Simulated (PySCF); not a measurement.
# C7H8Te: NMR shieldings

Aim: compute the NMR shieldings of C7H8Te (`C[Te]c1ccccc1`).

Programs: PySCF 2.14.0, with routines of our own; each step states its level. All values are computed. Atoms count from 0.

### 1 The starting structure

16 atoms, charge 0, multiplicity 1; geometry from: GFN2-xTB.

### 2 Relaxing the molecule at PBE0-D3(BJ)/def2-SVP

Job settings and geometry (Å):

```
{"job": {"xc": "PBE0", "basis": "def2-SVP", "d3": "d3bj", "grid": 1, "maxiter": 30, "shake": 0.01, "kind": "geom"}, "charge": 0, "multiplicity": 1}
C      3.187050     0.243610    -0.176910
Te     1.939000    -1.300030    -1.038430
C      0.049610    -0.557030    -0.367440
C     -1.037350    -1.269230    -0.698720
C     -2.319630    -0.846490    -0.293950
C     -2.442860     0.321200     0.467250
C     -1.294860     1.031400     0.805800
C     -0.040300     0.606070     0.389380
H      2.891270     1.237380    -0.574930
H      4.190840     0.047650    -0.432390
H      3.060120     0.281090     0.906160
H     -0.973380    -2.173050    -1.276820
H     -3.223990    -1.397510    -0.562110
H     -3.429220     0.658940     0.797860
H     -1.392630     1.926240     1.392670
H      0.817270     1.187380     0.673310
```

Started as:

```sh
$ OMP_NUM_THREADS=1 python heavy_run.py task.json out
```

One launch serves the whole session: the jobs run in the order shown.

Standard output:

```text
step   0  E = -539.06153992  max force = 0.059115
step   1  E = -539.06777798  max force = 0.008923
step   2  E = -539.06800424  max force = 0.003362
step   3  E = -539.06794071  max force = 0.003761
step   4  E = -539.06806921  max force = 0.000484
step   5  E = -539.06807278  max force = 0.000340
optimisation converged
```

It took 2.4 min on 1 thread of Arm Neoverse N1, shared host; peak memory 0.68 GiB.

The steps of the relaxation: (the energy doesn't fall at every step)

```
step  energy from step 0 (eV)  largest force component (eV/Å)
   0                   0.0000                          3.0398
   1                  -0.1697                          0.4588
   2                  -0.1759                          0.1729
   3                  -0.1742                          0.1934
   4                  -0.1777                          0.0249
   5                  -0.1778                          0.0175
```

Close pairs (by a distance rule), those that changed most:

```
  bond  before (Å)  after (Å)  change (Å)
 C2–C3       1.341      1.401      +0.060
 C0–H9       1.054      1.098      +0.044
C3–H11       1.075      1.094      +0.019
C6–H14       1.075      1.093      +0.018
C0–Te1       2.164      2.146      -0.018
Te1–C2       2.138      2.121      -0.017
C7–H15       1.074      1.092      +0.017
 C3–C4       1.410      1.392      -0.017
```

The next job starts from the end point, and lists it.

```
                         at the end point                value
  point group (found at 0.08 Å tolerance)                   C1
rotational constants (GHz, main isotopes)  3.283, 0.684, 0.569
                        dipole moment (D)                 0.99
```

### 3 NMR shieldings: PBE0/pcJ-1 Te:dyall-v2z (point nuclei; fitting ratio 2), spin–orbit

Job settings and geometry (Å):

```
{"job": {"kind": "hnmr", "xc": "PBE0", "basis": {"default": "pcJ-1", "Te": "dyall-v2z"}, "rel": "so", "nucleus": "point", "aux_beta": 2.0}, "charge": 0, "multiplicity": 1}
C      3.138660     0.384076    -0.275846
Te     1.998980    -1.321341    -0.907245
C      0.105207    -0.592058    -0.291158
C     -1.026980    -1.339754    -0.639261
C     -2.294435    -0.913895    -0.251157
C     -2.449475     0.262188     0.482817
C     -1.324050     1.007434     0.826753
C     -0.050031     0.585441     0.445932
H      2.773201     1.287922    -0.779318
H      4.177503     0.191878    -0.576322
H      3.091323     0.494955     0.814851
H     -0.925705    -2.260167    -1.221567
H     -3.169670    -1.506426    -0.529379
H     -3.444854     0.596185     0.783973
H     -1.432444     1.930820     1.401568
H      0.815884     1.184973     0.732996
```

Level: PBE0/pcJ-1 Te:dyall-v2z GIAO NMR shielding, X2C with spin-orbit coupling, screened-nuclear two-electron part, point nuclei, gas phase.

Standard output:

```text
spin-free SCF
coarse grid: 64064 points
cycle   1  E = -7064.9658657941  dE =  7.621e-01  |g| = 4.183e-01  |ddm| = 3.887e+00
cycle   2  E = -7064.9613235461  dE =  4.542e-03  |g| = 3.828e-01  |ddm| = 6.927e-01
cycle   3  E = -7064.9984500687  dE = -3.713e-02  |g| = 8.504e-02  |ddm| = 4.110e-01
cycle   4  E = -7064.9999914046  dE = -1.541e-03  |g| = 4.690e-02  |ddm| = 1.457e-01
cycle   5  E = -7065.0004196843  dE = -4.283e-04  |g| = 1.000e-02  |ddm| = 5.038e-02
cycle   6  E = -7065.0004423968  dE = -2.271e-05  |g| = 4.539e-03  |ddm| = 1.429e-02
cycle   7  E = -7065.0004471061  dE = -4.709e-06  |g| = 7.107e-04  |ddm| = 4.262e-03
final grid: 135480 points
cycle   8  E = -7065.0012112941  dE = -3.519e-06  |g| = 2.722e-03  |ddm| = 2.561e-03
cycle   9  E = -7065.0012105564  dE =  7.377e-07  |g| = 1.991e-03  |ddm| = 2.946e-03
cycle  10  E = -7065.0012109570  dE = -4.006e-07  |g| = 1.551e-03  |ddm| = 3.303e-03
cycle  11  E = -7065.0012116021  dE = -6.451e-07  |g| = 2.823e-04  |ddm| = 1.553e-03
cycle  12  E = -7065.0012116207  dE = -1.862e-08  |g| = 2.057e-05  |ddm| = 2.626e-04
cycle  13  E = -7065.0012116209  dE = -1.246e-10  |g| = 6.396e-06  |ddm| = 3.180e-05
converged SCF energy = -7065.0012116209
two-component SCF
cycle   1  E = -7064.1730177911  dE = -7.064e+03  |FDS-SDF| = 1.135e+02
cycle   2  E = -7066.0877403547  dE = -1.915e+00  |FDS-SDF| = 3.738e-01
cycle   3  E = -7066.0885675707  dE = -8.272e-04  |FDS-SDF| = 1.434e-02
cycle   4  E = -7066.0886361036  dE = -6.853e-05  |FDS-SDF| = 7.921e-03
cycle   5  E = -7066.0886485603  dE = -1.246e-05  |FDS-SDF| = 2.467e-03
cycle   6  E = -7066.0886553776  dE = -6.817e-06  |FDS-SDF| = 1.144e-03
cycle   7  E = -7066.0886564621  dE = -1.084e-06  |FDS-SDF| = 5.753e-04
cycle   8  E = -7066.0886566259  dE = -1.639e-07  |FDS-SDF| = 1.738e-04
cycle   9  E = -7066.0886566408  dE = -1.489e-08  |FDS-SDF| = 7.534e-05
converged, E = -7066.0886566408

Field gradients (au) and densities at the nuclei (bohr^-3)
atom        Vxx        Vyy        Vzz        centre      nuclear mean
  0 C     -0.0883    -0.1148     0.2032        125.765        125.765
  1 Te     2.5597     7.5970   -10.1567     236058.954     236058.954
  2 C      0.0471     0.2056    -0.2527        125.904        125.904
  3 C     -0.0969    -0.1437     0.2406        125.861        125.861
  4 C     -0.1170    -0.1772     0.2942        125.876        125.876
  5 C     -0.1067    -0.1630     0.2697        125.862        125.862
  6 C     -0.1149    -0.1785     0.2934        125.877        125.877
  7 C     -0.1051    -0.1361     0.2412        125.858        125.858
  8 H     -0.1443    -0.1449     0.2892          0.468          0.468
  9 H     -0.1404    -0.1490     0.2894          0.467          0.467
 10 H     -0.1439    -0.1455     0.2894          0.469          0.469
 11 H     -0.1314    -0.1622     0.2937          0.475          0.475
 12 H     -0.1372    -0.1592     0.2964          0.474          0.474
 13 H     -0.1374    -0.1609     0.2982          0.474          0.474
 14 H     -0.1371    -0.1593     0.2963          0.475          0.475
 15 H     -0.1354    -0.1626     0.2980          0.476          0.476
without picture change
  1 Te                         -11.0200                    600179.953

Core orbital energies (eV)
atom   shell        mean    spread
  1 Te 1s       -31667.380   0.000
  1 Te 2s        -4880.091   0.000
  1 Te 3s         -981.327   0.000
  1 Te 4s         -170.943   0.000
  1 Te 5s          -18.062   0.000
  1 Te 2p1/2     -4568.503   0.000
  1 Te 2p3/2     -4294.510   0.033
  1 Te 3p1/2      -853.122   0.000
  1 Te 3p3/2      -801.508   0.096
  1 Te 4p1/2      -126.331   0.000
  1 Te 4p3/2      -116.485   0.255
  1 Te 3d3/2      -576.167   0.094
  1 Te 3d5/2      -565.526   0.124
  1 Te 4d3/2       -44.919   0.332
  1 Te 4d5/2       -43.407   0.430

Shielding tensors (ppm)
atom      isotropic    diamagn.    paramagn.     s11        s22        s33       span
  0 C       204.95      251.37      -46.42     166.73     179.88     268.23     101.51
  1 Te     3665.13     4964.95    -1299.82    2339.62    4095.08    4560.69    2221.08
  2 C        62.28      255.91     -193.64     -58.15      79.32     165.65     223.80
  3 C        45.72      250.78     -205.05     -71.34      47.47     161.04     232.38
  4 C        49.76      252.80     -203.04     -62.46      38.88     172.86     235.32
  5 C        53.65      253.04     -199.40     -54.83      40.21     175.55     230.38
  6 C        48.72      252.33     -203.61     -65.13      39.29     171.98     237.11
  7 C        49.05      251.18     -202.13     -68.55      45.96     169.75     238.30
  8 H        28.93       30.23       -1.30      22.56      25.81      38.42      15.86
  9 H        29.58       28.56        1.02      22.69      25.72      40.33      17.64
 10 H        28.80       30.22       -1.42      22.37      25.69      38.35      15.98
 11 H        23.82       30.67       -6.85      18.28      22.24      30.95      12.67
 12 H        24.08       29.00       -4.93      20.41      25.21      26.61       6.20
 13 H        24.15       29.15       -5.00      20.83      25.44      26.18       5.35
 14 H        23.98       30.28       -6.29      20.19      24.68      27.08       6.89
 15 H        24.25       33.14       -8.89      17.96      22.65      32.14      14.18
```

It took 18 min on 1 thread of Arm Neoverse N1, shared host; peak memory 2.5 GiB.

In short:

```
                       quantity       value
energy from spin-orbit coupling  -1.0874 Eh
```

### 4 NMR shieldings: PBE/dyall-v2z (basis dyall-v2z; scale 1.02), spin–orbit

Job settings and geometry (Å):

```
{"job": {"kind": "hnmr", "xc": "PBE", "basis": "dyall-v2z", "rel": "so"}, "charge": 0, "multiplicity": 1}
C      3.201433     0.391758    -0.281363
Te     2.038960    -1.347768    -0.925390
C      0.107311    -0.603899    -0.296981
C     -1.047520    -1.366549    -0.652046
C     -2.340324    -0.932173    -0.256180
C     -2.498465     0.267432     0.492473
C     -1.350531     1.027583     0.843288
C     -0.051032     0.597150     0.454851
H      2.828665     1.313680    -0.794904
H      4.261053     0.195716    -0.587848
H      3.153149     0.504854     0.831148
H     -0.944219    -2.305370    -1.245998
H     -3.233063    -1.536555    -0.539967
H     -3.513751     0.608109     0.799652
H     -1.461093     1.969436     1.429599
H      0.832202     1.208672     0.747656
```

Method: PBE/dyall-v2z GIAO NMR shielding, X2C with spin-orbit coupling, screened-nuclear two-electron part, Gaussian nuclei, gas phase.

Standard output:

```text
spin-free SCF
coarse grid: 64064 points
cycle   1  E = -7064.6904133936  dE =  2.513e-01  |g| = 5.712e-01  |ddm| = 3.270e+00
cycle   2  E = -7064.5180754775  dE =  1.723e-01  |g| = 9.285e-01  |ddm| = 1.273e+00
cycle   3  E = -7064.7631596832  dE = -2.451e-01  |g| = 1.593e-01  |ddm| = 9.847e-01
cycle   4  E = -7064.7678763320  dE = -4.717e-03  |g| = 1.067e-01  |ddm| = 3.370e-01
cycle   5  E = -7064.7699997754  dE = -2.123e-03  |g| = 4.312e-02  |ddm| = 1.041e-01
cycle   6  E = -7064.7705228782  dE = -5.231e-04  |g| = 1.153e-02  |ddm| = 4.493e-02
cycle   7  E = -7064.7705528343  dE = -2.996e-05  |g| = 4.466e-03  |ddm| = 1.131e-02
cycle   8  E = -7064.7705576719  dE = -4.838e-06  |g| = 1.355e-03  |ddm| = 3.731e-03
final grid: 135480 points
cycle   9  E = -7064.7714666162  dE = -1.783e-06  |g| = 6.202e-03  |ddm| = 5.970e-03
cycle  10  E = -7064.7714283141  dE =  3.830e-05  |g| = 1.195e-02  |ddm| = 1.219e-02
cycle  11  E = -7064.7714683918  dE = -4.008e-05  |g| = 3.155e-03  |ddm| = 1.131e-02
cycle  12  E = -7064.7714709290  dE = -2.537e-06  |g| = 1.217e-03  |ddm| = 2.686e-03
cycle  13  E = -7064.7714713254  dE = -3.964e-07  |g| = 1.613e-04  |ddm| = 1.037e-03
cycle  14  E = -7064.7714713313  dE = -5.938e-09  |g| = 4.923e-05  |ddm| = 1.372e-04
converged SCF energy = -7064.7714713313
two-component SCF
cycle   1  E = -7063.9426559834  dE = -7.064e+03  |FDS-SDF| = 1.135e+02
cycle   2  E = -7065.8609247620  dE = -1.918e+00  |FDS-SDF| = 7.343e-02
cycle   3  E = -7065.8609246809  dE =  8.111e-08  |FDS-SDF| = 1.791e-02
cycle   4  E = -7065.8609122579  dE =  1.242e-05  |FDS-SDF| = 1.301e-02
cycle   5  E = -7065.8609232034  dE = -1.095e-05  |FDS-SDF| = 6.859e-03
cycle   6  E = -7065.8609367069  dE = -1.350e-05  |FDS-SDF| = 1.401e-03
cycle   7  E = -7065.8609371157  dE = -4.089e-07  |FDS-SDF| = 4.586e-04
cycle   8  E = -7065.8609371770  dE = -6.127e-08  |FDS-SDF| = 8.607e-05
cycle   9  E = -7065.8609371785  dE = -1.528e-09  |FDS-SDF| = 4.409e-05
converged, E = -7065.8609371785

Field gradients (au) and densities at the nuclei (bohr^-3)
atom        Vxx        Vyy        Vzz        centre      nuclear mean
  0 C     -0.0863    -0.1115     0.1978        122.721        122.721
  1 Te     2.8994     7.2444   -10.1439     225136.419     218313.096
  2 C      0.0615     0.1734    -0.2349        122.850        122.850
  3 C     -0.0861    -0.1242     0.2104        122.790        122.790
  4 C     -0.1063    -0.1580     0.2643        122.804        122.804
  5 C     -0.0967    -0.1435     0.2402        122.789        122.789
  6 C     -0.1041    -0.1598     0.2639        122.805        122.805
  7 C     -0.0924    -0.1178     0.2102        122.787        122.787
  8 H     -0.1314    -0.1325     0.2639          0.438          0.438
  9 H     -0.1290    -0.1348     0.2638          0.437          0.437
 10 H     -0.1311    -0.1329     0.2640          0.439          0.439
 11 H     -0.1200    -0.1464     0.2663          0.443          0.443
 12 H     -0.1245    -0.1439     0.2684          0.443          0.443
 13 H     -0.1245    -0.1453     0.2698          0.443          0.443
 14 H     -0.1244    -0.1439     0.2683          0.443          0.443
 15 H     -0.1232    -0.1466     0.2698          0.444          0.444
without picture change
  1 Te                         -11.0049                    486148.707

Core orbital energies (eV)
atom   shell        mean    spread
  1 Te 1s       -31563.756   0.000
  1 Te 2s        -4839.867   0.000
  1 Te 3s         -962.671   0.000
  1 Te 4s         -163.293   0.000
  1 Te 5s          -15.923   0.000
  1 Te 2p1/2     -4533.666   0.000
  1 Te 2p3/2     -4260.835   0.039
  1 Te 3p1/2      -837.069   0.000
  1 Te 3p3/2      -786.042   0.102
  1 Te 4p1/2      -120.149   0.000
  1 Te 4p3/2      -110.443   0.258
  1 Te 3d3/2      -564.721   0.094
  1 Te 3d5/2      -554.199   0.123
  1 Te 4d3/2       -41.710   0.309
  1 Te 4d5/2       -40.239   0.399

vertical triplet (scalar unrestricted SCF): 3.039 eV

Shielding tensors (ppm)
atom      isotropic    diamagn.    paramagn.     s11        s22        s33       span
  0 C       192.97      248.93      -55.96     150.04     169.56     259.32     109.28
  1 Te     3269.58     4969.87    -1700.29    1881.93    3878.18    4048.62    2166.69
  2 C        46.70      259.76     -213.06     -67.54      64.70     142.95     210.49
  3 C        36.56      252.85     -216.29     -78.84      40.65     147.86     226.70
  4 C        40.41      251.36     -210.95     -69.78      32.09     158.92     228.70
  5 C        44.75      252.54     -207.80     -62.42      33.77     162.89     225.32
  6 C        39.16      253.63     -214.47     -73.07      32.64     157.92     230.99
  7 C        39.87      254.31     -214.44     -76.22      38.33     157.49     233.72
  8 H        28.61       30.66       -2.05      23.25      25.58      37.00      13.75
  9 H        29.37       27.44        1.94      23.36      25.98      38.78      15.43
 10 H        28.47       30.54       -2.06      23.06      25.49      36.88      13.81
 11 H        23.79       30.34       -6.55      19.16      21.19      31.01      11.85
 12 H        24.14       27.62       -3.48      21.18      24.21      27.02       5.84
 13 H        24.21       27.94       -3.73      21.66      24.28      26.69       5.03
 14 H        24.03       30.14       -6.11      20.97      23.69      27.42       6.45
 15 H        24.20       34.56      -10.36      18.93      21.51      32.15      13.21
```

Run time: 6.7 min. Hardware: 1 thread of Arm Neoverse N1, shared host; peak memory 2.1 GiB.

All coordinates were scaled by 1.02, so these values belong to a distorted geometry and are kept out of the summary.

### 5 NMR shieldings: PBE/pcJ-1 Te:dyall-v2z (grid level 1; guess atom), non-relativistic

Job settings and geometry (Å):

```
{"job": {"kind": "hnmr", "xc": "PBE", "basis": {"default": "pcJ-1", "Te": "dyall-v2z"}, "rel": "nr", "scf": {"guess": "atom"}, "grid": 1}, "charge": 0, "multiplicity": 1}
C      3.138660     0.384076    -0.275846
Te     1.998980    -1.321341    -0.907245
C      0.105207    -0.592058    -0.291158
C     -1.026980    -1.339754    -0.639261
C     -2.294435    -0.913895    -0.251157
C     -2.449475     0.262188     0.482817
C     -1.324050     1.007434     0.826753
C     -0.050031     0.585441     0.445932
H      2.773201     1.287922    -0.779318
H      4.177503     0.191878    -0.576322
H      3.091323     0.494955     0.814851
H     -0.925705    -2.260167    -1.221567
H     -3.169670    -1.506426    -0.529379
H     -3.444854     0.596185     0.783973
H     -1.432444     1.930820     1.401568
H      0.815884     1.184973     0.732996
```

Method: PBE/pcJ-1 Te:dyall-v2z GIAO NMR shielding, non-relativistic, Gaussian nuclei, gas phase.

Standard output:

```text
non-relativistic SCF
final grid: 64064 points
cycle   1  E = -6883.5398249233  dE =  2.919e+00  |g| = 2.155e+00  |ddm| = 4.225e+00
cycle   2  E = -6861.3908169788  dE =  2.215e+01  |g| = 7.709e+00  |ddm| = 3.104e+01
cycle   3  E = -6884.0371959195  dE = -2.265e+01  |g| = 1.697e+00  |ddm| = 3.090e+01
cycle   4  E = -6884.4354705633  dE = -3.983e-01  |g| = 1.288e+00  |ddm| = 2.899e+00
cycle   5  E = -6884.9170495252  dE = -4.816e-01  |g| = 2.763e-01  |ddm| = 1.395e+00
cycle   6  E = -6884.9194261318  dE = -2.377e-03  |g| = 2.707e-01  |ddm| = 5.474e-01
cycle   7  E = -6884.9398600828  dE = -2.043e-02  |g| = 4.337e-02  |ddm| = 2.975e-01
cycle   8  E = -6884.9404105015  dE = -5.504e-04  |g| = 1.952e-02  |ddm| = 8.085e-02
cycle   9  E = -6884.9404931074  dE = -8.261e-05  |g| = 7.294e-03  |ddm| = 2.473e-02
cycle  10  E = -6884.9405053571  dE = -1.225e-05  |g| = 3.516e-03  |ddm| = 1.011e-02
cycle  11  E = -6884.9405083165  dE = -2.959e-06  |g| = 1.217e-03  |ddm| = 4.103e-03
cycle  12  E = -6884.9405086669  dE = -3.504e-07  |g| = 3.376e-04  |ddm| = 1.390e-03
cycle  13  E = -6884.9405086675  dE = -5.812e-10  |g| = 3.031e-04  |ddm| = 6.105e-04
cycle  14  E = -6884.9405086934  dE = -2.594e-08  |g| = 2.174e-05  |ddm| = 3.238e-04
cycle  15  E = -6884.9405086935  dE = -6.912e-11  |g| = 1.569e-05  |ddm| = 3.223e-05
converged SCF energy = -6884.9405086935
check of the scalar solution
cycle   1  E = -6884.9405086935  dE = -6.885e+03  |FDS-SDF| = 1.569e-05
cycle   2  E = -6884.9405086932  dE =  3.156e-10  |FDS-SDF| = 3.339e-05
converged, E = -6884.9405086932

Field gradients (au) and densities at the nuclei (bohr^-3)
atom        Vxx        Vyy        Vzz        centre      nuclear mean
  0 C     -0.0802    -0.1061     0.1863        125.491        125.488
  1 Te     1.9563     6.4355    -8.3918      98285.398      97935.331
  2 C      0.0559     0.1813    -0.2372        125.626        125.623
  3 C     -0.0852    -0.1344     0.2196        125.582        125.579
  4 C     -0.1053    -0.1674     0.2727        125.595        125.593
  5 C     -0.0946    -0.1534     0.2481        125.581        125.578
  6 C     -0.1030    -0.1683     0.2712        125.595        125.593
  7 C     -0.0923    -0.1246     0.2169        125.577        125.574
  8 H     -0.1441    -0.1448     0.2889          0.475          0.475
  9 H     -0.1403    -0.1486     0.2889          0.473          0.473
 10 H     -0.1439    -0.1451     0.2890          0.475          0.475
 11 H     -0.1318    -0.1616     0.2934          0.481          0.481
 12 H     -0.1376    -0.1588     0.2964          0.481          0.481
 13 H     -0.1379    -0.1604     0.2983          0.481          0.481
 14 H     -0.1375    -0.1588     0.2963          0.481          0.481
 15 H     -0.1355    -0.1623     0.2978          0.483          0.483

Core orbital energies (eV)
atom   shell        mean    spread
  1 Te 1s       -30394.153   0.000
  1 Te 2s        -4547.673   0.000
  1 Te 3s         -901.911   0.000
  1 Te 4s         -151.231   0.000
  1 Te 5s          -15.462   0.000
  1 Te 2p        -4267.409   0.063
  1 Te 3p         -784.789   0.166
  1 Te 4p         -110.926   0.433
  1 Te 3d         -567.250   0.128
  1 Te 4d          -42.888   0.438

Shielding tensors (ppm)
atom      isotropic    diamagn.    paramagn.     s11        s22        s33       span
  0 C       180.23      252.48      -72.25     167.20     181.69     191.79      24.59
  1 Te     2504.59     5367.73    -2863.13    1588.05    2436.98    3488.75    1900.70
  2 C        32.25      256.68     -224.43     -48.66       3.15     142.27     190.92
  3 C        42.56      251.64     -209.08     -67.76      44.04     151.40     219.16
  4 C        46.64      253.19     -206.55     -60.78      36.55     164.14     224.92
  5 C        50.71      253.54     -202.83     -53.78      37.42     168.48     222.26
  6 C        45.50      253.07     -207.56     -63.93      36.56     163.87     227.80
  7 C        46.74      252.31     -205.57     -66.76      42.49     164.47     231.23
  8 H        29.58       30.21       -0.63      23.57      26.38      38.79      15.21
  9 H        30.12       28.61        1.51      23.42      26.74      40.20      16.77
 10 H        29.43       30.19       -0.77      23.35      26.17      38.77      15.42
 11 H        23.99       30.60       -6.61      18.68      22.10      31.19      12.51
 12 H        24.12       28.86       -4.73      20.73      24.86      26.78       6.05
 13 H        24.25       29.02       -4.77      21.11      25.36      26.28       5.17
 14 H        24.03       30.26       -6.23      20.57      24.29      27.21       6.64
 15 H        24.31       33.23       -8.92      18.59      22.05      32.28      13.69
```

It took 62 s on 1 thread of Arm Neoverse N1, shared host; peak memory 1.7 GiB.

(Part 1 of 2 ends here.)
